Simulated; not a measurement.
BiS:

```xyz
2
Lattice="4.0029 0.0000 0.0000 0.0000 4.0029 0.0000 0.0000 0.0000 4.0029" Properties=species:S:1:pos:R:3 pbc="T T T"
Bi    2.0015    2.0015    2.0015
S     0.0000    0.0000    0.0000
```

The cell was built by a generator and needn't be a form met in nature.

| Quantity | Value |
| --- | --- |
| Program | unnamed code |
| Task | relaxation of cell and atoms |
| Functional | BLYP |
| Dispersion | D4 |
| Potentials or basis | built-in PAW |
| Cutoff | 420 eV (not typed: the program's choice for these potentials) |
| k mesh | 7 × 7 × 7 |
| Occupations | fermi-dirac, width 0.05 eV |
| Spin | no spin polarisation |

At the start: volume 32.07 Å³/atom.

How do energy, volume and symmetry change on relaxing?

It ends after 6 steps and the volume is 23.24 Å³/atom (-27.5 %); space group Pm-3m (No. 221, to 0.05 Å).

Step by step:
```csv
step,energy change (eV),largest force (eV/Å),volume (Å³)
1,0.0000,0.0000,64.14
2,-0.5045,0.0000,55.21
3,-0.7701,0.0000,47.15
4,-0.7722,0.0000,46.26
5,-0.7724,0.0000,46.47
6,-0.7701,0.0000,46.47
```

Final structure:
```xyz
2
Lattice="3.5953 0.0000 0.0000 0.0000 3.5953 0.0000 0.0000 0.0000 3.5953" Properties=species:S:1:pos:R:3 pbc="T T T"
Bi    1.7977    1.7977    1.7977
S     0.0000    0.0000    0.0000
```

Caveat: the volume moved by over 15 %; the plane-wave basis is chosen anew once the cell has moved, so the energies of steps on either side of that aren't comparable; pairwise dispersion overbinds metals, which lowers pressure and volume; the PAW data sets come from PBE, with cores solved anew for the run's functional, which leaves a small shift of forces and pressure.

Run time: the BLYP+D4 cell relaxation behind this (2 atoms in its input) took 3 s of wall time on 2 threads of Intel Xeon 6975P-C (Granite Rapids), with a peak memory of 0.4 GiB. The command was `dft run input.yaml --threads 2 --pin off --max-ram 5632MiB --backend cpu --events-out ev --progress --plain --runs-dir out`. The host was shared with other jobs. The program was a development build.
